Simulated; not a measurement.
# Bi3Te2S: one candidate structure, part 4 of 4

Aim: relax Bi3Te2S from this start, ScCo3B2 type (P6/mmm, No. 191), and see where it ends.

DFT PBE, scalar-relativistic, plane waves, PAW. The steps go on from the part before.

### 5 Relaxation repeated from the new cell (candidate A)

input.yaml reads:

```yaml
crystal:
  lattice:
    - [7.1276600396, 0.0, 0.0]
    - [-3.5638300198, 6.1727346638, 0.0]
    - [0.0, 0.0, 4.8128905442]
  atoms:
    - { symbol: Bi, position: [0.5, 0.0, 0.5] }
    - { symbol: Bi, position: [0.5, 0.5, 0.5] }
    - { symbol: Bi, position: [0.0, 0.5, 0.5] }
    - { symbol: Te, position: [0.3333333333, 0.6666666667, 0.0] }
    - { symbol: Te, position: [0.6666666667, 0.3333333333, 0.0] }
    - { symbol: S, position: [0.0, 0.0, 0.0] }
basis:
  ecutwfc: 420
kpoints:
  mp_grid: { grid: [6, 6, 8] }
hamiltonian:
  xc: pbe
scf:
  occupations: { method: gaussian, width: 0.1 }
output:
  forces: true
  stress: true
  eigenvalues: true
relax:
  adjacent_minimum: "off"
  f_tol: 0.01
  max_steps: 80
  cell: { stress_tol: 0.05 }
```

Run with:

```bash
$ dft run input.yaml --threads 1 --pin off --max-ram 2560MiB --backend cpu --events-out ev --progress --plain --runs-dir out
```

The log of the run (excerpt; [...] marks lines left out):

```text
Warning: RAYON_NUM_THREADS=1 ignored (pool sized by the plan → 1); use --threads N
[...]
Pseudopotentials: kind: paw
Pseudopotential: Bi, paw, valence charge 15, recommended cutoff 420 eV (normal), Bi.paw
Pseudopotential: Te, paw, valence charge 16, recommended cutoff 420 eV (normal), Te.paw
Pseudopotential: S, paw, valence charge 6, recommended cutoff 420 eV (normal), S.paw
Functional definition: PBE
[...]
Crystal: 6 atoms, lattice volume = 211.753 Å³
[...]
  cell:  # Å, volume = 211.7535 Å³
    - [7.127660039581064, 0.0, 0.0]
    - [-3.563830019790532, 6.172734663816399, 0.0]
    - [0.0, 0.0, 4.8128905442]
  atoms:
    - { symbol: Bi, position: [0.49999999999999994, 0.0, 0.5] }
    - { symbol: Bi, position: [0.49999999999999994, 0.49999999999999994, 0.5] }
    - { symbol: Bi, position: [0.0, 0.49999999999999994, 0.5] }
    - { symbol: Te, position: [0.33333333333333326, 0.6666666666666666, 0.0] }
    - { symbol: Te, position: [0.6666666666666667, 0.33333333333333326, 0.0] }
    - { symbol: S, position: [0.0, 0.0, 0.0] }
```

Wall time 61 s (1 thread of Arm Neoverse V1, shared host); peak memory 0.61 GiB.

The steps of the relaxation:

```
step  energy from step 1 (eV/cell)  largest force component (eV/Å)  pressure (GPa)  volume (Å³)
   1                        0.0000                          0.0000            0.00       211.75
   2                        0.0000                          0.0000            0.00       211.75
```

Step 1 is the start. Step 2 repeats the geometry before it on a plane-wave basis chosen anew for that cell, so its energy need not be comparable with the rows above.

|  | before | after | change |
| --- | --- | --- | --- |
| a (Å) | 7.128 | 7.128 | 0.0 % |
| b (Å) | 7.128 | 7.128 | 0.0 % |
| c (Å) | 4.813 | 4.813 | 0.0 % |
| volume (Å³/atom) | 35.29 | 35.29 | 0.0 % |
| shortest distance (Å) | 3.166 | 3.166 | 0.0 % |
| space group (0.01 Å) | P6/mmm | P6/mmm | same |

The run keeps the 24 symmetry operations of the start, so it could not have lowered the symmetry.

### 6 Changed: xc revpbe, ecutwfc left out

input.yaml: that of step 5 with these lines changed.

```diff
@@ -12,4 +12,2 @@
     - { symbol: S, position: [0.0, 0.0, 0.0] }
-basis:
-  ecutwfc: 420
 kpoints:
@@ -17,3 +15,3 @@
 hamiltonian:
-  xc: pbe
+  xc: revpbe
 scf:
@@ -22,8 +20,3 @@
   forces: true
+  eigenvalues: true
   stress: true
-  eigenvalues: true
-relax:
-  adjacent_minimum: "off"
-  f_tol: 0.01
-  max_steps: 80
-  cell: { stress_tol: 0.05 }
```

Run with:

```bash
$ dft run input.yaml --threads 1 --pin off --max-ram 2560MiB --backend cpu --events-out ev --progress --plain --runs-dir out
```

The log of the run (excerpt; [...] marks lines left out):

```text
Warning: RAYON_NUM_THREADS=1 ignored (pool sized by the plan → 1); use --threads N
[...]
[... 4 set-up lines as earlier in the session ...]
Functional definition: revPBE
[...]
Crystal: 6 atoms, lattice volume = 211.753 Å³
[...]
  atom   3  Bi     0.00000000    -0.00000000    -0.00000000
  atom   4  Te     0.00000000     0.00000000     0.00000000
  atom   5  Te    -0.00000000    -0.00000000    -0.00000000
  atom   6  S      0.00000000     0.00000000     0.00000000
[...]
--- Stress (GPa, compression-positive) ---
        0.901455       0.000000      -0.000000
        0.000000       0.901455       0.000000
       -0.000000       0.000000       0.984734
  P = ⅓ Tr σ = 0.9292 GPa (9.292 kbar)
--- Band table (eV; the first three rows and the last of 35) ---
[...]
```

Run time: 25 s. Hardware: 1 thread of Arm Neoverse V1, shared host; peak memory 0.59 GiB.

```
    run     ending   energy change  pressure (GPa)  gap (eV)  force (eV/Å)  cycles  time
 step 5  converged               -             0.0      0.00          0.00       -  61 s
variant  converged  not comparable             0.9      0.00          0.00       7  25 s
```

Total energies don't compare across a change of functional; the pressure goes from 0.0 to 0.9 GPa. At this fixed cell a higher pressure means that this functional prefers a larger volume than the reference.

### 7 Results

What follows sums up all 4 parts.

Formation energies count from the elements, computed with the same settings in runs not shown here.

Rows marked E are candidates relaxed earlier by the same steps.

```
candidate                            start  space group at the end  atoms  volume (Å³/atom)  energy above the lowest (meV/atom)  gap on the mesh (eV)  formation energy (eV/atom)
        A   ScCo3B2 type (P6/mmm, No. 191)                  P6/mmm      6             35.29                                 0.0                  0.00                      +0.502
       E1  LaAl3Pd2 type (P6/mmm, No. 191)                  P6/mmm      6             35.28                                 0.0                  0.00                      +0.502
```

A and E1 end within 0.1 meV/atom of each other in the same space group, most likely the same structure. The ranking holds among these candidates alone. The lowest formation energy here, +0.50 eV/atom, is positive, so the elements lie lower than the structures tried; another structure of the compound can lie lower. Spin-orbit coupling is left out for Bi, Te. Spin polarisation is off in the runs that give these values; a magnetic solution could lie lower.
